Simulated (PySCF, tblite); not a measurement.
# CH₃P: metal-cation adducts, NMR shifts

Aim: compute the metal-cation adducts, NMR shifts of CH₃P (`C=P`).

Computed with tblite 0.8.0 and PySCF 2.14.0 and routines of our own; the level stands in each step. Atoms count from 0.

## (1) The starting structure

5 atoms, charge 0, multiplicity 1; geometry from: start built from the parent or by distance geometry.

## (2) Geometry optimisation with GFN2-xTB

The job: settings as JSON, then the geometry in Å.

```
{"job": {"kind": "relax", "xc": "GFN2-xTB", "basis": "xTB"}, "charge": 0, "multiplicity": 1}
C     -0.630200    -0.013500    -0.006400
P      0.893800    -0.612900     0.004200
H     -1.481400    -0.712600     0.028400
H     -0.820100     1.089400    -0.066000
H      2.055200     0.255400     0.005400
```

Run with:

```
$ OMP_NUM_THREADS=1 python redox_run.py task.json out
```

One launch serves the whole session: the jobs run in the order shown.

Standard output:

```text
step      E/eV     max force
  0    -166.26344    2.825
  1    -166.40634    1.359
  2    -166.49909    1.442
  3    -166.63598    1.000
  4    -166.66190    0.797
  5    -166.69823    0.558
  6    -166.70620    0.492
  7    -166.73667    0.542
  8    -166.74812    0.493
  9    -166.75209    0.217
 10    -166.75386    0.167
 11    -166.75548    0.213
 12    -166.75668    0.171
 13    -166.75718    0.069
 14    -166.75725    0.013
 15    -166.75725    0.005
```

Step by step:

```csv
step,energy from step 0 (eV),largest force (eV/Å)
0,0.0000,2.8249
1,-0.1429,1.3593
2,-0.2356,1.4416
3,-0.3725,1.0005
4,-0.3985,0.7969
5,-0.4348,0.5583
6,-0.4428,0.4921
7,-0.4732,0.5417
8,-0.4847,0.4931
9,-0.4887,0.2166
10,-0.4904,0.1670
11,-0.4920,0.2131
12,-0.4932,0.1711
13,-0.4937,0.0690
14,-0.4938,0.0130
15,-0.4938,0.0054
```

Distances of close pairs at the start and the end, largest changes first:

```csv
bond,before (Å),after (Å),change (Å)
C0–H3,1.121,1.077,-0.044
P1–H4,1.450,1.408,-0.042
C0–P1,1.638,1.663,+0.025
C0–H2,1.102,1.078,-0.024
```

The end geometry stands in the next job.

## (3) Infrared spectrum with GFN2-xTB

The job: settings as JSON, then the geometry in Å.

```
{"job": {"kind": "ir", "xc": "GFN2-xTB", "basis": "xTB"}, "charge": 0, "multiplicity": 1}
C     -0.541563    -0.023844    -0.007781
P      0.941274    -0.775635     0.029423
H     -1.440993    -0.618177     0.011002
H     -0.684002     1.042529    -0.050600
H      1.742528     0.380831    -0.016415
```

Standard output:

```text
mode    cm-1     km/mol
  1     746.3     10.54
  2     777.4      0.32
  3     826.8     12.93
  4     999.2      5.03
  5    1105.5      7.26
  6    1407.5      1.93
  7    2202.5    210.29
  8    3079.7      0.89
  9    3108.1     12.94
ZPE 85.252  H(298)-E 96.009  G(298)-E 23.615 kJ/mol  S 242.81 J/(mol K)
```

The strongest bands and the atoms that carry them (share of the mass-weighted mode):

```csv
cm⁻¹,km/mol,atoms
746,10.5,"H3 64 %, H4 19 %, C0 14 %"
827,12.9,"H2 64 %, H4 27 %"
999,5.0,"H4 54 %, H3 16 %, C0 15 %, H2 11 %"
1106,7.3,"C0 50 %, P1 29 %, H3 12 %"
1408,1.9,"H2 42 %, H3 37 %, C0 20 %"
2202,210.3,H4 97 %
3080,0.9,"H3 51 %, H2 45 %"
3108,12.9,"H2 48 %, H3 42 %, C0 10 %"
```

## (4) Geometry optimisation at PBE0-D3(BJ)/def2-SVP

The job: settings as JSON, then the geometry in Å.

```
{"job": {"xc": "PBE0", "basis": "def2-SVP", "d3": "d3bj", "grid": 1, "kind": "geom"}, "charge": 0, "multiplicity": 1}
C     -0.541563    -0.023844    -0.007781
P      0.941274    -0.775635     0.029423
H     -1.440993    -0.618177     0.011002
H     -0.684002     1.042529    -0.050600
H      1.742528     0.380831    -0.016415
```

Standard output:

```text
step   0  E = -380.90053043  max force = 0.012939
step   1  E = -380.90127459  max force = 0.002465
step   2  E = -380.90129799  max force = 0.000331
step   3  E = -380.90129822  max force = 0.000032
optimisation converged
```

Run time: 1.2 s. Hardware: 1 thread of AMD EPYC 9B45, shared host.

Along the way:

```csv
step,energy from step 0 (eV),largest force component (eV/Å)
0,0.0000,0.6654
1,-0.0202,0.1268
2,-0.0209,0.0170
3,-0.0209,0.0016
```

Distances of close pairs at the start and the end, largest changes first:

```csv
bond,before (Å),after (Å),change (Å)
P1–H4,1.408,1.436,+0.029
C0–H3,1.077,1.095,+0.018
C0–H2,1.078,1.096,+0.018
C0–P1,1.663,1.666,+0.003
```

The next job starts from the end point, and lists it.

```csv
at the end point,value
point group (found at 0.08 Å tolerance),Cs
"rotational constants (GHz, main isotopes)","137.0, 16.450, 14.687"
dipole moment (D),1.01
```

## (5) Harmonic vibrations (CH₃P): PBE0-D3(BJ)/def2-SVP

The job: settings as JSON, then the geometry in Å.

```
{"job": {"xc": "PBE0", "basis": "def2-SVP", "d3": "d3bj", "grid": 2, "kind": "hessian"}, "charge": 0, "multiplicity": 1}
C     -0.539268    -0.025707    -0.008096
P      0.943887    -0.783934     0.030026
H     -1.450100    -0.635029     0.013139
H     -0.696949     1.056727    -0.053533
H      1.762634     0.395289    -0.015355
```

Standard output:

```text
coarse grid: 4576 points
cycle   1  E = -380.8471514942  dE = -2.653e-02  |g| = 1.977e-01  |ddm| = 2.141e+00
cycle   2  E = -380.8264604415  dE =  2.069e-02  |g| = 3.187e-01  |ddm| = 4.699e-01
cycle   3  E = -380.8575197889  dE = -3.106e-02  |g| = 5.148e-02  |ddm| = 3.470e-01
cycle   4  E = -380.8584630479  dE = -9.433e-04  |g| = 7.225e-03  |ddm| = 8.532e-02
cycle   5  E = -380.8584799329  dE = -1.688e-05  |g| = 1.246e-03  |ddm| = 1.230e-02
cycle   6  E = -380.8584805958  dE = -6.629e-07  |g| = 2.252e-04  |ddm| = 2.564e-03
final grid: 39256 points
cycle   7  E = -380.9012885504  dE = -1.761e-06  |g| = 5.484e-03  |ddm| = 1.383e-02
cycle   8  E = -380.9012602310  dE =  2.832e-05  |g| = 1.091e-02  |ddm| = 1.533e-02
cycle   9  E = -380.9012974953  dE = -3.726e-05  |g| = 2.770e-04  |ddm| = 1.114e-02
cycle  10  E = -380.9012975307  dE = -3.544e-08  |g| = 5.067e-05  |ddm| = 5.862e-04
cycle  11  E = -380.9012975316  dE = -8.627e-10  |g| = 1.458e-05  |ddm| = 8.313e-05
cycle  12  E = -380.9012975316  dE = -6.588e-11  |g| = 2.322e-06  |ddm| = 1.869e-05
converged SCF energy = -380.9012975316

mode    cm-1
  1     741.7
  2     864.0
  3     914.4
  4    1022.0
  5    1035.0
  6    1427.8
  7    2361.7
  8    3155.8
  9    3262.6
ZPE 88.433  H(298)-E 99.091  G(298)-E 26.765 kJ/mol  S 242.58 J/(mol K)
```

It took 4.6 s on 1 thread of AMD EPYC 9B45, shared host; peak memory 0.6 GiB.

Zero-point energy 88.43 kJ/mol (xTB gave 85.25).

## (6) Single point (CH₃P): wB97X-D3(BJ)/def2-TZVP

Geometry: PBE0-D3(BJ)/def2-SVP.

The job: settings as JSON, then the geometry in Å.

```
{"job": {"kind": "sp", "xc": "wB97X", "basis": "def2-TZVP", "d3": "d3bj", "grid": 2}, "charge": 0, "multiplicity": 1}
C     -0.539268    -0.025707    -0.008096
P      0.943887    -0.783934     0.030026
H     -1.450100    -0.635029     0.013139
H     -0.696949     1.056727    -0.053533
H      1.762634     0.395289    -0.015355
```

Standard output:

```text
coarse grid: 4576 points
cycle   1  E = -381.2733638536  dE = -5.003e-02  |g| = 1.432e-01  |ddm| = 1.569e+00
cycle   2  E = -381.2803871723  dE = -7.023e-03  |g| = 5.405e-02  |ddm| = 1.565e-01
cycle   3  E = -381.2810811459  dE = -6.940e-04  |g| = 2.942e-02  |ddm| = 6.632e-02
cycle   4  E = -381.2813489114  dE = -2.678e-04  |g| = 1.156e-02  |ddm| = 2.769e-02
cycle   5  E = -381.2813909128  dE = -4.200e-05  |g| = 1.903e-03  |ddm| = 1.371e-02
cycle   6  E = -381.2813933690  dE = -2.456e-06  |g| = 9.296e-04  |ddm| = 4.161e-03
final grid: 39256 points
cycle   7  E = -381.2794558489  dE = -1.180e-05  |g| = 2.429e-03  |ddm| = 1.411e-02
cycle   8  E = -381.2794560310  dE = -1.821e-07  |g| = 2.738e-03  |ddm| = 2.971e-03
cycle   9  E = -381.2794578424  dE = -1.811e-06  |g| = 2.324e-04  |ddm| = 1.655e-03
cycle  10  E = -381.2794578900  dE = -4.754e-08  |g| = 9.337e-05  |ddm| = 5.269e-04
cycle  11  E = -381.2794578973  dE = -7.280e-09  |g| = 3.415e-05  |ddm| = 2.015e-04
converged SCF energy = -381.2794578973
```

Run time: 0.54 s. Hardware: 1 thread of AMD EPYC 9B45, shared host.

## (7) Relaxing the molecule with GFN2-xTB

This step treats CH₃CaP (+2), `C=P.[Ca+2]`.

The job: settings as JSON, then the geometry in Å.

```
{"job": {"kind": "relax", "xc": "GFN2-xTB", "basis": "xTB"}, "charge": 2, "multiplicity": 1}
C     -0.523000    -0.031800    -0.013400
P      0.933200    -0.775300     0.007000
H     -1.432700    -0.642600     0.016300
H     -0.699400     1.071300    -0.074100
H      1.759400     0.391400    -0.004000
Ca    -1.002200     0.195500     2.548600
```

Standard output:

```text
step      E/eV     max force
  0    -150.97173    4.866
  1    -151.26537    1.646
  2    -151.33795    1.327
  3    -151.44069    0.802
  4    -151.46211    0.670
  5    -151.51996    0.400
  6    -151.52547    0.371
  7    -151.55080    0.680
  8    -151.57417    0.996
  9    -151.60582    1.175
 10    -151.63862    0.753
 11    -151.66323    0.238
 12    -151.66672    0.224
 13    -151.67393    0.220
 14    -151.68453    0.266
 15    -151.69596    0.322
 16    -151.70540    0.298
 17    -151.71273    0.287
 18    -151.71985    0.283
 19    -151.72699    0.271
 20    -151.73247    0.307
 21    -151.73669    0.235
 22    -151.73984    0.196
 23    -151.74200    0.216
 24    -151.74572    0.271
 25    -151.76521    0.572
 26    -151.74759    1.093
 27    -151.75487    0.568
 28    -151.74509    0.661
 29    -151.77622    0.470
 30    -151.80011    0.475
 31    -151.85039    1.054
 32    -151.89268    1.148
 33    -151.90541    0.610
 34    -151.92199    0.544
 35    -151.93054    0.443
 36    -151.93933    0.263
 37    -151.94089    0.238
 38    -151.94205    0.164
 39    -151.94346    0.233
 40    -151.94567    0.206
 41    -151.94869    0.074
 42    -151.94909    0.064
 43    -151.94963    0.078
 44    -151.95008    0.066
 45    -151.95037    0.040
 46    -151.95048    0.035
 47    -151.95057    0.037
 48    -151.95076    0.047
 49    -151.95110    0.070
 50    -151.95161    0.080
 51    -151.95209    0.059
 52    -151.95233    0.029
 53    -151.95239    0.023
 54    -151.95240    0.011
 55    -151.95240    0.009
```

The steps of the relaxation: (not every step is listed)

```csv
step,energy from step 0 (eV),largest force (eV/Å)
0,0.0000,4.8662
1,-0.2936,1.6461
2,-0.3662,1.3274
3,-0.4690,0.8018
4,-0.4904,0.6701
5,-0.5482,0.3999
6,-0.5537,0.3712
7,-0.5791,0.6800
8,-0.6024,0.9964
12,-0.6950,0.2244
16,-0.7337,0.2977
20,-0.7607,0.3074
24,-0.7740,0.2715
28,-0.7734,0.6608
32,-0.9210,1.1485
36,-0.9676,0.2626
40,-0.9739,0.2062
44,-0.9784,0.0661
48,-0.9790,0.0471
50,-0.9799,0.0805
51,-0.9804,0.0592
52,-0.9806,0.0288
53,-0.9807,0.0232
54,-0.9807,0.0106
55,-0.9807,0.0093
```

Close pairs (by a distance rule), those that changed most:

```csv
bond,before (Å),after (Å),change (Å)
C0–Ca5,2.616,3.637,+1.020
P1–Ca5,3.339,2.680,-0.659
C0–H3,1.119,1.092,-0.027
C0–P1,1.635,1.656,+0.021
P1–H4,1.430,1.439,+0.009
C0–H2,1.096,1.097,+0.001
```

The next job starts from the end point, and lists it.

## (8) Infrared spectrum with GFN2-xTB

The job: settings as JSON, then the geometry in Å.

```
{"job": {"kind": "ir", "xc": "GFN2-xTB", "basis": "xTB"}, "charge": 2, "multiplicity": 1}
C     -0.723636     0.162277    -0.288035
P      0.560768    -0.135511     0.713666
H     -1.770353    -0.073858    -0.057633
H     -0.586982     0.526279    -1.307977
H      1.787028     0.422517     0.208242
Ca    -0.231548    -0.693116     3.212152
```

Standard output:

```text
mode    cm-1     km/mol
  1      97.4     17.66
  2     148.2     14.20
  3     230.5      1.70
  4     588.6     40.51
  5     667.5      9.13
  6     844.3     42.60
  7     871.6    120.30
  8    1084.0      4.61
  9    1316.6     87.64
 10    1950.4    118.61
 11    2891.1    138.18
 12    2963.7    129.52
ZPE 81.668  H(298)-E 97.774  G(298)-E 5.952 kJ/mol  S 307.97 J/(mol K)
```

Which atoms move in the most intense modes:

```csv
cm⁻¹,km/mol,atoms
97,17.7,"C0 27 %, H4 24 %, P1 20 %, Ca5 10 %"
589,40.5,"H4 40 %, H3 31 %, H2 27 %"
844,42.6,"H3 35 %, H2 30 %, C0 19 %, H4 12 %"
872,120.3,"H2 42 %, H3 33 %, C0 21 %"
1317,87.6,"H3 42 %, H2 37 %, C0 20 %"
1950,118.6,H4 97 %
2891,138.2,H2 92 %
2964,129.5,H3 92 %
```

## (9) Relaxing the molecule at PBE0-D3(BJ)/def2-SVP

This step treats CH₃CaP (+2), `C=P.[Ca+2]`.

Settings changed since step 8:

```diff
@@ -1,2 +1,2 @@
-{"job": {"kind": "ir", "xc": "GFN2-xTB", "basis": "xTB"}, "charge": 2, "multiplicity": 1}
+{"job": {"xc": "PBE0", "basis": "def2-SVP", "d3": "d3bj", "grid": 1, "kind": "geom"}, "charge": 2, "multiplicity": 1}
 C     -0.723636     0.162277    -0.288035
```

Standard output:

```text
step   0  E = -1057.62282086  max force = 0.014691
step   1  E = -1057.62736907  max force = 0.004502
step   2  E = -1057.62772152  max force = 0.002681
step   3  E = -1057.62795131  max force = 0.004156
step   4  E = -1057.62815266  max force = 0.001626
step   5  E = -1057.62821803  max force = 0.000733
step   6  E = -1057.62822512  max force = 0.000241
optimisation converged
```

It took 5.5 s on 1 thread of AMD EPYC 9B45, shared host.

Step by step:

```csv
step,energy from step 0 (eV),largest force component (eV/Å)
0,0.0000,0.7554
1,-0.1238,0.2315
2,-0.1334,0.1379
3,-0.1396,0.2137
4,-0.1451,0.0836
5,-0.1469,0.0377
6,-0.1471,0.0124
```

Close pairs (by a distance rule), those that changed most:

```csv
bond,before (Å),after (Å),change (Å)
P1–Ca5,2.680,2.826,+0.147
P1–H4,1.439,1.418,-0.021
C0–H3,1.092,1.099,+0.007
C0–P1,1.656,1.663,+0.007
C0–H2,1.097,1.096,-0.001
```

The next job starts from the end point, and lists it.

```csv
at the end point,value
point group (found at 0.08 Å tolerance),Cs
"rotational constants (GHz, main isotopes)","27.178, 2.175, 2.014"
```

## (10) Harmonic vibrations (CH₃CaP (+2)): PBE0-D3(BJ)/def2-SVP

The job: settings as JSON, then the geometry in Å.

```
{"job": {"xc": "PBE0", "basis": "def2-SVP", "d3": "d3bj", "grid": 2, "kind": "hessian"}, "charge": 2, "multiplicity": 1}
C     -0.743072     0.168239    -0.387769
P      0.419167     0.021184     0.792307
H     -1.804819    -0.029242    -0.199586
H     -0.475031     0.477406    -1.407615
H      1.673643     0.349462     0.218681
Ca    -0.034198    -0.778473     3.465036
```

Standard output:

```text
coarse grid: 7000 points
cycle   1  E = -1057.5676123236  dE =  6.641e-01  |g| = 2.106e-01  |ddm| = 3.151e+00
cycle   2  E = -1057.5434190455  dE =  2.419e-02  |g| = 3.733e-01  |ddm| = 8.072e-01
cycle   3  E = -1057.5925251894  dE = -4.911e-02  |g| = 3.475e-02  |ddm| = 4.091e-01
cycle   4  E = -1057.5928868685  dE = -3.617e-04  |g| = 8.454e-03  |ddm| = 5.572e-02
cycle   5  E = -1057.5929148828  dE = -2.801e-05  |g| = 2.117e-03  |ddm| = 1.405e-02
cycle   6  E = -1057.5929167295  dE = -1.847e-06  |g| = 5.041e-04  |ddm| = 3.703e-03
final grid: 52328 points
cycle   7  E = -1057.6282580905  dE = -3.292e-06  |g| = 5.064e-03  |ddm| = 1.469e-02
cycle   8  E = -1057.6282333682  dE =  2.472e-05  |g| = 1.011e-02  |ddm| = 1.370e-02
cycle   9  E = -1057.6282657095  dE = -3.234e-05  |g| = 4.772e-04  |ddm| = 9.908e-03
cycle  10  E = -1057.6282658026  dE = -9.310e-08  |g| = 6.572e-05  |ddm| = 7.188e-04
cycle  11  E = -1057.6282658038  dE = -1.129e-09  |g| = 2.958e-05  |ddm| = 9.604e-05
cycle  12  E = -1057.6282658040  dE = -2.915e-10  |g| = 5.272e-06  |ddm| = 4.001e-05
cycle  13  E = -1057.6282658041  dE = -8.640e-12  |g| = 9.202e-07  |ddm| = 5.855e-06
converged SCF energy = -1057.6282658041

mode    cm-1
  1     124.8
  2     172.4
  3     251.8
  4     734.2
  5     782.3
  6     958.9
  7     972.5
  8    1019.1
  9    1403.8
 10    2481.5
 11    3153.8
 12    3273.8
ZPE 91.687  H(298)-E 107.081  G(298)-E 16.587 kJ/mol  S 303.52 J/(mol K)
```

Wall time 15 s (1 thread of AMD EPYC 9B45, shared host); peak memory 1 GiB.

Zero-point energy 91.69 kJ/mol (xTB gave 81.67).

## (11) Single point (CH₃CaP (+2)): wB97X-D3(BJ)/def2-TZVP

Geometry: PBE0-D3(BJ)/def2-SVP.

The job: settings as JSON, then the geometry in Å.

```
{"job": {"kind": "sp", "xc": "wB97X", "basis": "def2-TZVP", "d3": "d3bj", "grid": 2}, "charge": 2, "multiplicity": 1}
C     -0.743072     0.168239    -0.387769
P      0.419167     0.021184     0.792307
H     -1.804819    -0.029242    -0.199586
H     -0.475031     0.477406    -1.407615
H      1.673643     0.349462     0.218681
Ca    -0.034198    -0.778473     3.465036
```

Standard output:

```text
coarse grid: 7000 points
cycle   1  E = -1058.2242554534  dE =  7.206e-01  |g| = 2.868e-01  |ddm| = 2.297e+00
cycle   2  E = -1058.2698249234  dE = -4.557e-02  |g| = 1.462e-01  |ddm| = 5.055e-01
cycle   3  E = -1058.2761115417  dE = -6.287e-03  |g| = 4.071e-02  |ddm| = 1.664e-01
cycle   4  E = -1058.2772699990  dE = -1.158e-03  |g| = 1.807e-02  |ddm| = 8.342e-02
cycle   5  E = -1058.2774581222  dE = -1.881e-04  |g| = 8.811e-03  |ddm| = 3.240e-02
cycle   6  E = -1058.2775045038  dE = -4.638e-05  |g| = 2.533e-03  |ddm| = 1.634e-02
cycle   7  E = -1058.2775120171  dE = -7.513e-06  |g| = 4.184e-04  |ddm| = 1.052e-02
final grid: 52328 points
cycle   8  E = -1058.2722459925  dE = -1.137e-05  |g| = 2.181e-03  |ddm| = 1.460e-02
cycle   9  E = -1058.2722460570  dE = -6.443e-08  |g| = 2.311e-03  |ddm| = 2.631e-03
cycle  10  E = -1058.2722473633  dE = -1.306e-06  |g| = 1.313e-04  |ddm| = 1.456e-03
cycle  11  E = -1058.2722473769  dE = -1.356e-08  |g| = 7.326e-05  |ddm| = 3.141e-04
cycle  12  E = -1058.2722473796  dE = -2.755e-09  |g| = 2.484e-05  |ddm| = 9.846e-05
converged SCF energy = -1058.2722473796
```

Run time: 1.4 s. Hardware: 1 thread of AMD EPYC 9B45, shared host; peak memory 0.51 GiB.

## (12) Geometry optimisation with GFN2-xTB

This step treats CH₃KP+, `C=P.[K+]`.

The job: settings as JSON, then the geometry in Å.

```
{"job": {"kind": "relax", "xc": "GFN2-xTB", "basis": "xTB"}, "charge": 1, "multiplicity": 1}
C     -0.523000    -0.031800    -0.013400
P      0.933200    -0.775300     0.007000
H     -1.432700    -0.642600     0.016300
H     -0.699400     1.071300    -0.074100
H      1.759400     0.391400    -0.004000
K     -1.051200     0.219700     2.826800
```

Standard output:

```text
step      E/eV     max force
  0    -162.40929    2.526
  1    -162.46348    0.917
  2    -162.47715    0.521
  3    -162.49440    0.548
  4    -162.50569    0.532
  5    -162.51572    0.327
  6    -162.51878    0.178
  7    -162.52122    0.230
  8    -162.52497    0.326
  9    -162.53159    0.513
 10    -162.54047    0.612
 11    -162.55148    0.520
 12    -162.56049    0.207
 13    -162.56402    0.199
 14    -162.56819    0.258
 15    -162.57730    0.306
 16    -162.59323    0.356
 17    -162.61218    0.647
 18    -162.61111    0.940
 19    -162.62774    0.413
 20    -162.62971    0.622
 21    -162.63716    0.239
 22    -162.64498    0.472
 23    -162.65555    0.529
 24    -162.65822    0.669
 25    -162.66744    0.266
 26    -162.67195    0.300
 27    -162.68832    1.136
 28    -162.70754    0.537
 29    -162.72639    0.373
 30    -162.74003    0.778
 31    -162.74916    0.662
 32    -162.75459    0.362
 33    -162.76304    0.495
 34    -162.77004    0.415
 35    -162.77696    0.228
 36    -162.77847    0.138
 37    -162.78046    0.190
 38    -162.78421    0.257
 39    -162.78868    0.286
 40    -162.79240    0.213
 41    -162.79451    0.076
 42    -162.79499    0.055
 43    -162.79531    0.064
 44    -162.79555    0.057
 45    -162.79576    0.036
 46    -162.79584    0.023
 47    -162.79589    0.019
 48    -162.79591    0.020
 49    -162.79597    0.032
 50    -162.79605    0.042
 51    -162.79615    0.040
 52    -162.79623    0.027
 53    -162.79627    0.020
 54    -162.79631    0.027
 55    -162.79639    0.036
 56    -162.79656    0.055
 57    -162.79685    0.071
 58    -162.79715    0.057
 59    -162.79729    0.022
 60    -162.79731    0.007
```

Along the way: (not every step is listed)

```csv
step,energy from step 0 (eV),largest force (eV/Å)
0,0.0000,2.5258
1,-0.0542,0.9168
2,-0.0679,0.5212
3,-0.0851,0.5478
4,-0.0964,0.5320
5,-0.1064,0.3274
6,-0.1095,0.1777
7,-0.1119,0.2296
8,-0.1157,0.3258
12,-0.1512,0.2066
16,-0.1839,0.3558
20,-0.2204,0.6216
24,-0.2489,0.6689
28,-0.2982,0.5367
32,-0.3453,0.3620
36,-0.3692,0.1380
40,-0.3831,0.2131
44,-0.3863,0.0572
48,-0.3866,0.0200
52,-0.3869,0.0270
55,-0.3871,0.0359
56,-0.3873,0.0553
57,-0.3876,0.0713
58,-0.3879,0.0568
59,-0.3880,0.0224
60,-0.3880,0.0071
```

Distances of close pairs at the start and the end, largest changes first:

```csv
bond,before (Å),after (Å),change (Å)
C0–K5,2.900,4.270,+1.370
H2–K5,2.964,4.301,+1.337
P1–K5,3.589,3.099,-0.490
C0–H3,1.119,1.079,-0.040
P1–H4,1.430,1.394,-0.035
C0–P1,1.635,1.653,+0.018
C0–H2,1.096,1.078,-0.018
```

The final coordinates are the input of the step that follows.

## (13) Harmonic vibrations with GFN2-xTB

The job: settings as JSON, then the geometry in Å.

```
{"job": {"kind": "ir", "xc": "GFN2-xTB", "basis": "xTB"}, "charge": 1, "multiplicity": 1}
C     -0.650882     0.149343    -0.407503
P      0.414528     0.032200     0.851265
H     -1.706915    -0.004661    -0.254068
H     -0.337429     0.380459    -1.413784
H      1.619154     0.299659     0.201705
K     -0.352180    -0.624236     3.780983
```

Standard output:

```text
mode    cm-1     km/mol
  1      70.3      4.71
  2     126.5      6.22
  3     137.1     17.91
  4     731.4     17.87
  5     774.8      0.11
  6     823.8     35.38
  7     964.0     35.48
  8    1122.2      1.52
  9    1376.5      2.24
 10    2299.7     47.72
 11    3063.3     15.15
 12    3102.0      0.08
ZPE 87.277  H(298)-E 103.694  G(298)-E 10.310 kJ/mol  S 313.21 J/(mol K)
```

The strongest bands and the atoms that carry them (share of the mass-weighted mode):

```csv
cm⁻¹,km/mol,atoms
70,4.7,"C0 41 %, P1 22 %, K5 17 %, H2 10 %"
126,6.2,"P1 48 %, K5 43 %"
137,17.9,"H4 39 %, H3 25 %, H2 16 %, P1 14 %"
731,17.9,"H3 63 %, H4 26 %"
824,35.4,"H2 63 %, H4 19 %, C0 13 %"
964,35.5,"H4 50 %, H3 17 %, C0 15 %, H2 12 %"
2300,47.7,H4 97 %
3063,15.2,"H3 64 %, H2 32 %"
```

[end of part 1 of 3]
